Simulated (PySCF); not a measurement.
# trimethylsilanol (C₃H₁₀OSi): NMR shifts at several levels of theory, part 2 of 2

PySCF 2.14.0. Atoms count from 0.

### Step 8. NMR shieldings: PBE0/aug-cc-pVDZ

The job: settings as JSON, then the geometry in Å.

```
{"job": {"kind": "nmr", "xc": "PBE0", "basis": "aug-cc-pVDZ", "pop": true}, "charge": 0, "multiplicity": 1}
C     -0.875229     0.734302    -1.361384
Si    -0.165656     0.071178     0.246425
C     -0.357753    -1.783662     0.343215
C      1.642293     0.564532     0.378119
O     -1.032439     0.667230     1.556339
H     -0.345516     0.308491    -2.229385
H     -0.784040     1.830771    -1.426931
H     -1.941876     0.478301    -1.458845
H      0.039332    -2.170715     1.294242
H      0.184158    -2.278111    -0.478638
H     -1.418638    -2.069725     0.274315
H      2.224794     0.148596    -0.460150
H      1.768139     1.659672     0.353620
H      2.085795     0.195529     1.315947
H     -1.048522     1.622667     1.655624
```

Method: GIAO PBE0/aug-cc-pVDZ NMR shielding, non-relativistic, gas phase.

The program printed:

```text
coarse grid: 12168 points
cycle   1  E = -484.6556147016  dE =  2.143e-01  |g| = 8.015e-01  |ddm| = 8.443e+00
cycle   2  E = -484.5093147278  dE =  1.463e-01  |g| = 1.171e+00  |ddm| = 2.937e+00
cycle   3  E = -484.7888022284  dE = -2.795e-01  |g| = 1.516e-01  |ddm| = 1.766e+00
cycle   4  E = -484.7937872244  dE = -4.985e-03  |g| = 2.716e-02  |ddm| = 3.024e-01
cycle   5  E = -484.7939759328  dE = -1.887e-04  |g| = 4.133e-03  |ddm| = 6.258e-02
cycle   6  E = -484.7939803653  dE = -4.433e-06  |g| = 1.095e-03  |ddm| = 1.377e-02
final grid: 110480 points
cycle   7  E = -484.8015870152  dE = -1.934e-05  |g| = 8.631e-03  |ddm| = 1.277e-01
cycle   8  E = -484.8015758889  dE =  1.113e-05  |g| = 1.122e-02  |ddm| = 3.596e-02
cycle   9  E = -484.8016054703  dE = -2.958e-05  |g| = 1.374e-03  |ddm| = 1.902e-02
cycle  10  E = -484.8016058424  dE = -3.721e-07  |g| = 5.036e-05  |ddm| = 2.003e-03
cycle  11  E = -484.8016058431  dE = -6.972e-10  |g| = 2.706e-05  |ddm| = 2.771e-04
converged SCF energy = -484.8016058431

GIAO shielding tensors (ppm)
atom      isotropic    diamagn.    paramagn.     s11        s22        s33       span
  0 C      193.393     178.862      14.531    186.456    192.833    200.891     14.435
  1 Si     392.608     859.181    -466.573    372.188    382.674    422.961     50.773
  2 C      195.850     177.514      18.335    189.225    196.327    201.996     12.771
  3 C      193.349     179.045      14.304    186.439    192.792    200.817     14.378
  4 O      296.930     392.103     -95.174    287.308    290.322    313.159     25.851
  5 H       31.407      22.009       9.398     27.781     28.931     37.509      9.728
  6 H       31.302      24.950       6.352     27.716     28.958     37.233      9.517
  7 H       31.139      24.948       6.191     27.424     28.741     37.253      9.829
  8 H       31.117      24.327       6.789     27.295     28.608     37.447     10.153
  9 H       31.548      22.440       9.108     27.858     29.042     37.744      9.886
 10 H       31.119      24.283       6.836     27.283     28.634     37.441     10.158
 11 H       31.409      22.048       9.361     27.789     28.934     37.504      9.716
 12 H       31.296      24.891       6.405     27.718     28.945     37.226      9.509
 13 H       31.135      24.983       6.152     27.407     28.759     37.240      9.832
 14 H       31.566      36.843      -5.277     23.827     26.884     43.987     20.161
```

Wall time 16 s (1 thread of Intel Xeon 6975P-C, shared host); peak memory 0.94 GiB.

Key values: δ C0 0.9, Si1 24.1, O4 39.0, H5 0.12, H14 -0.17 ppm (means over like atoms).

### Step 9. Nuclear shieldings: PBE0/IGLO-III

Settings changed since step 8:

```diff
@@ -1,2 +1,2 @@
-{"job": {"kind": "nmr", "xc": "PBE0", "basis": "aug-cc-pVDZ", "pop": true}, "charge": 0, "multiplicity": 1}
+{"job": {"kind": "nmr", "xc": "PBE0", "basis": "IGLO-III", "pop": true}, "charge": 0, "multiplicity": 1}
 C     -0.875229     0.734302    -1.361384
```

With the program's defaults for keys left out, this is: GIAO PBE0/IGLO-III NMR shielding, non-relativistic, gas phase.

The program printed:

```text
coarse grid: 12168 points
cycle   1  E = -484.7350484522  dE =  1.560e-01  |g| = 8.622e-01  |ddm| = 2.412e+00
cycle   2  E = -484.5818532020  dE =  1.532e-01  |g| = 1.250e+00  |ddm| = 1.232e+00
cycle   3  E = -484.8771210079  dE = -2.953e-01  |g| = 1.599e-01  |ddm| = 8.885e-01
cycle   4  E = -484.8820455293  dE = -4.925e-03  |g| = 3.818e-02  |ddm| = 9.498e-02
cycle   5  E = -484.8823745568  dE = -3.290e-04  |g| = 4.579e-03  |ddm| = 2.147e-02
cycle   6  E = -484.8823778978  dE = -3.341e-06  |g| = 1.318e-03  |ddm| = 3.923e-03
final grid: 110480 points
cycle   7  E = -484.8845342097  dE = -8.918e-05  |g| = 8.927e-03  |ddm| = 4.503e-02
cycle   8  E = -484.8845237387  dE =  1.047e-05  |g| = 1.130e-02  |ddm| = 1.056e-02
cycle   9  E = -484.8845515849  dE = -2.785e-05  |g| = 1.457e-03  |ddm| = 5.698e-03
cycle  10  E = -484.8845519334  dE = -3.485e-07  |g| = 2.914e-04  |ddm| = 7.836e-04
cycle  11  E = -484.8845519502  dE = -1.678e-08  |g| = 3.308e-05  |ddm| = 1.797e-04
cycle  12  E = -484.8845519504  dE = -2.328e-10  |g| = 7.342e-06  |ddm| = 2.489e-05
converged SCF energy = -484.8845519504

GIAO shielding tensors (ppm)
atom      isotropic    diamagn.    paramagn.     s11        s22        s33       span
  0 C      181.717     250.662     -68.945    173.955    181.009    190.188     16.233
  1 Si     325.667     892.885    -567.218    308.536    316.489    351.977     43.442
  2 C      184.397     250.224     -65.827    177.011    184.902    191.278     14.266
  3 C      181.650     250.638     -68.988    173.914    180.959    190.078     16.164
  4 O      281.154     384.430    -103.277    271.289    275.826    296.345     25.056
  5 H       31.408      30.475       0.934     27.865     29.004     37.356      9.491
  6 H       31.319      30.142       1.177     27.762     29.069     37.126      9.364
  7 H       31.143      29.670       1.473     27.434     28.834     37.161      9.727
  8 H       31.128      29.240       1.888     27.342     28.707     37.335      9.992
  9 H       31.566      30.108       1.458     27.958     29.136     37.603      9.644
 10 H       31.130      29.244       1.886     27.331     28.732     37.327      9.996
 11 H       31.411      30.477       0.934     27.872     29.008     37.352      9.480
 12 H       31.315      30.121       1.194     27.768     29.057     37.119      9.351
 13 H       31.139      29.658       1.481     27.417     28.849     37.150      9.732
 14 H       31.250      33.098      -1.848     23.685     26.623     43.442     19.757
```

Run time: 25 s. Hardware: 1 thread of Intel Xeon 6975P-C, shared host; peak memory 1 GiB.

In short: δ C0 1.2, Si1 19.7, O4 46.0, H14 0.12, H5 0.09 ppm (means over like atoms).

### Step 10. NMR shieldings: PBE0/pcSseg-0

Settings changed since step 9:

```diff
@@ -1,2 +1,2 @@
-{"job": {"kind": "nmr", "xc": "PBE0", "basis": "IGLO-III", "pop": true}, "charge": 0, "multiplicity": 1}
+{"job": {"kind": "nmr", "xc": "PBE0", "basis": "pcSseg-0", "pop": true}, "charge": 0, "multiplicity": 1}
 C     -0.875229     0.734302    -1.361384
```

With the program's defaults for keys left out, this is: GIAO PBE0/pcSseg-0 NMR shielding, non-relativistic, gas phase.

The program printed:

```text
coarse grid: 12168 points
cycle   1  E = -483.8822802044  dE =  1.260e-01  |g| = 7.364e-01  |ddm| = 3.619e+00
cycle   2  E = -483.8016125274  dE =  8.067e-02  |g| = 9.923e-01  |ddm| = 2.593e+00
cycle   3  E = -483.9893121235  dE = -1.877e-01  |g| = 1.085e-01  |ddm| = 1.752e+00
cycle   4  E = -483.9917990360  dE = -2.487e-03  |g| = 2.497e-02  |ddm| = 1.564e-01
cycle   5  E = -483.9919499329  dE = -1.509e-04  |g| = 1.406e-03  |ddm| = 2.503e-02
cycle   6  E = -483.9919504878  dE = -5.549e-07  |g| = 3.506e-04  |ddm| = 3.677e-03
final grid: 110480 points
cycle   7  E = -483.9910352708  dE = -1.723e-05  |g| = 4.999e-03  |ddm| = 1.987e-02
cycle   8  E = -483.9910334588  dE =  1.812e-06  |g| = 5.780e-03  |ddm| = 1.112e-02
cycle   9  E = -483.9910416715  dE = -8.213e-06  |g| = 5.466e-04  |ddm| = 6.101e-03
cycle  10  E = -483.9910417224  dE = -5.093e-08  |g| = 8.359e-05  |ddm| = 7.851e-04
cycle  11  E = -483.9910417238  dE = -1.381e-09  |g| = 1.891e-05  |ddm| = 1.599e-04
cycle  12  E = -483.9910417239  dE = -9.720e-11  |g| = 1.633e-06  |ddm| = 3.319e-05
converged SCF energy = -483.9910417239

GIAO shielding tensors (ppm)
atom      isotropic    diamagn.    paramagn.     s11        s22        s33       span
  0 C      191.522     262.206     -70.685    184.103    191.121    199.342     15.240
  1 Si     318.965     875.315    -556.350    295.070    306.447    355.377     60.308
  2 C      192.976     261.151     -68.175    185.586    193.742    199.601     14.015
  3 C      191.464     262.227     -70.763    184.096    191.060    199.235     15.139
  4 O      319.681     393.442     -73.761    276.068    329.095    353.880     77.813
  5 H       32.772      32.134       0.637     28.722     30.277     39.316     10.593
  6 H       32.904      32.135       0.770     28.991     30.536     39.186     10.195
  7 H       32.638      31.813       0.826     28.510     29.969     39.436     10.926
  8 H       32.373      31.410       0.963     28.099     29.812     39.210     11.111
  9 H       32.957      31.867       1.089     28.846     30.470     39.554     10.708
 10 H       32.379      31.416       0.962     28.087     29.842     39.207     11.119
 11 H       32.777      32.143       0.634     28.729     30.291     39.312     10.584
 12 H       32.898      32.121       0.777     28.994     30.522     39.178     10.183
 13 H       32.630      31.820       0.810     28.491     29.982     39.417     10.925
 14 H       33.116      30.388       2.728     25.450     28.335     45.564     20.115
```

It took 3.7 s on 1 thread of Intel Xeon 6975P-C, shared host; peak memory 0.48 GiB.

In short: δ C0 1.5, Si1 29.6, O4 18.2, H5 0.13, H14 -0.28 ppm (means over like atoms).

### Step 11. Nuclear shieldings: PBE0/pcSseg-2

Settings changed since step 10:

```diff
@@ -1,2 +1,2 @@
-{"job": {"kind": "nmr", "xc": "PBE0", "basis": "pcSseg-0", "pop": true}, "charge": 0, "multiplicity": 1}
+{"job": {"kind": "nmr", "xc": "PBE0", "basis": "pcSseg-2", "pop": true}, "charge": 0, "multiplicity": 1}
 C     -0.875229     0.734302    -1.361384
```

Method: GIAO PBE0/pcSseg-2 NMR shielding, non-relativistic, gas phase.

The program printed:

```text
coarse grid: 12168 points
cycle   1  E = -484.7380879618  dE =  1.639e-01  |g| = 8.548e-01  |ddm| = 2.508e+00
cycle   2  E = -484.5854293720  dE =  1.527e-01  |g| = 1.235e+00  |ddm| = 1.560e+00
cycle   3  E = -484.8802464319  dE = -2.948e-01  |g| = 1.587e-01  |ddm| = 1.152e+00
cycle   4  E = -484.8852883412  dE = -5.042e-03  |g| = 3.157e-02  |ddm| = 1.085e-01
cycle   5  E = -484.8855266546  dE = -2.383e-04  |g| = 4.558e-03  |ddm| = 2.180e-02
cycle   6  E = -484.8855304428  dE = -3.788e-06  |g| = 1.275e-03  |ddm| = 4.658e-03
final grid: 110480 points
cycle   7  E = -484.8861617157  dE = -9.049e-05  |g| = 8.606e-03  |ddm| = 3.189e-02
cycle   8  E = -484.8861513400  dE =  1.038e-05  |g| = 1.111e-02  |ddm| = 1.143e-02
cycle   9  E = -484.8861785754  dE = -2.724e-05  |g| = 1.385e-03  |ddm| = 6.799e-03
cycle  10  E = -484.8861789029  dE = -3.274e-07  |g| = 2.709e-04  |ddm| = 9.565e-04
cycle  11  E = -484.8861789167  dE = -1.388e-08  |g| = 3.774e-05  |ddm| = 1.857e-04
cycle  12  E = -484.8861789170  dE = -2.178e-10  |g| = 7.132e-06  |ddm| = 3.370e-05
converged SCF energy = -484.8861789170

GIAO shielding tensors (ppm)
atom      isotropic    diamagn.    paramagn.     s11        s22        s33       span
  0 C      182.156     247.776     -65.621    174.425    181.551    190.491     16.065
  1 Si     320.679     877.694    -557.015    302.975    310.486    348.575     45.600
  2 C      184.815     246.431     -61.616    177.561    185.380    191.505     13.944
  3 C      182.091     247.737     -65.646    174.383    181.506    190.385     16.001
  4 O      280.334     385.413    -105.079    271.299    274.878    294.826     23.527
  5 H       31.301      31.394      -0.093     27.698     28.801     37.403      9.705
  6 H       31.205      31.224      -0.018     27.576     28.897     37.143      9.568
  7 H       31.013      30.724       0.289     27.215     28.626     37.197      9.982
  8 H       30.966      30.148       0.818     27.061     28.494     37.344     10.283
  9 H       31.453      31.073       0.380     27.795     28.909     37.655      9.860
 10 H       30.969      30.155       0.814     27.052     28.519     37.337     10.285
 11 H       31.303      31.390      -0.086     27.704     28.808     37.398      9.694
 12 H       31.201      31.199       0.003     27.582     28.886     37.137      9.556
 13 H       31.008      30.705       0.303     27.198     28.639     37.185      9.987
 14 H       30.838      32.545      -1.707     23.222     25.946     43.346     20.124
```

It took 34 s on 1 thread of Intel Xeon 6975P-C, shared host; peak memory 1.3 GiB.

In short: δ C0 1.1, Si1 20.6, O4 47.8, H14 0.41, H5 0.09 ppm (means over like atoms).

### Step 12. Run by run: NMR shifts

Shifts (ppm), means over like atoms, with basis size and wall time:

| run | C0 | H14 | H5 | Si1 | O4 | functions | time |
| --- | --- | --- | --- | --- | --- | --- | --- |
| PBE0/6-31G* | 1.5 | 0.40 | 0.00 | 20.8 | 28.8 | 94 | 5.4 s |
| PBE0/6-311+G(2d,p) | 1.2 | 0.00 | 0.08 | 21.9 | 43.0 | 203 | 14 s |
| PBE0/def2-SVP | 0.9 | 0.22 | 0.02 | 13.7 | 41.2 | 124 | 6.7 s |
| PBE0/def2-TZVP | 1.0 | 0.11 | 0.07 | 20.7 | 49.5 | 221 | 18 s |
| PBE0/cc-pVDZ | 1.3 | -0.12 | 0.00 | 15.9 | 36.8 | 124 | 7.5 s |
| PBE0/cc-pVTZ | 1.1 | 0.29 | 0.07 | 22.2 | 44.5 | 294 | 26 s |
| PBE0/aug-cc-pVDZ | 0.9 | -0.17 | 0.12 | 24.1 | 39.0 | 209 | 16 s |
| PBE0/IGLO-III | 1.2 | 0.12 | 0.09 | 19.7 | 46.0 | 284 | 25 s |
| PBE0/pcSseg-0 | 1.5 | -0.28 | 0.13 | 29.6 | 18.2 | 69 | 3.7 s |
| PBE0/pcSseg-2 | 1.1 | 0.41 | 0.09 | 20.6 | 47.8 | 327 | 34 s |

### Step 13. What came out

This closing draws on all 2 parts.

| quantity | value |
| --- | --- |
| ¹³C shifts against TMS (PBE0/6-31G*, means over atoms taken as alike) | 1.5 ppm |
| ¹H shifts against TMS (PBE0/6-31G*, means over atoms taken as alike) | 0.40, 0.00 ppm |
| ²⁹Si shifts against TMS (PBE0/6-31G*) | 20.8 ppm |
| ¹⁷O shifts against H2O (PBE0/6-31G*) | 28.8 ppm |
| range of the shift of O4 | 18.2 to 49.5 ppm |

In words: Single values in the summary come from the first sound run of each kind (PBE0/6-31G*), which need not be the best level. At PBE0/6-31G*: The largest span, 48 ppm, is at Si1, where the paramagnetic term is -483 ppm. In ppm, O4 moves most: its shift spreads over 31.4 ppm, from 18.2 (PBE0/pcSseg-0) to 49.5 (PBE0/def2-TZVP).
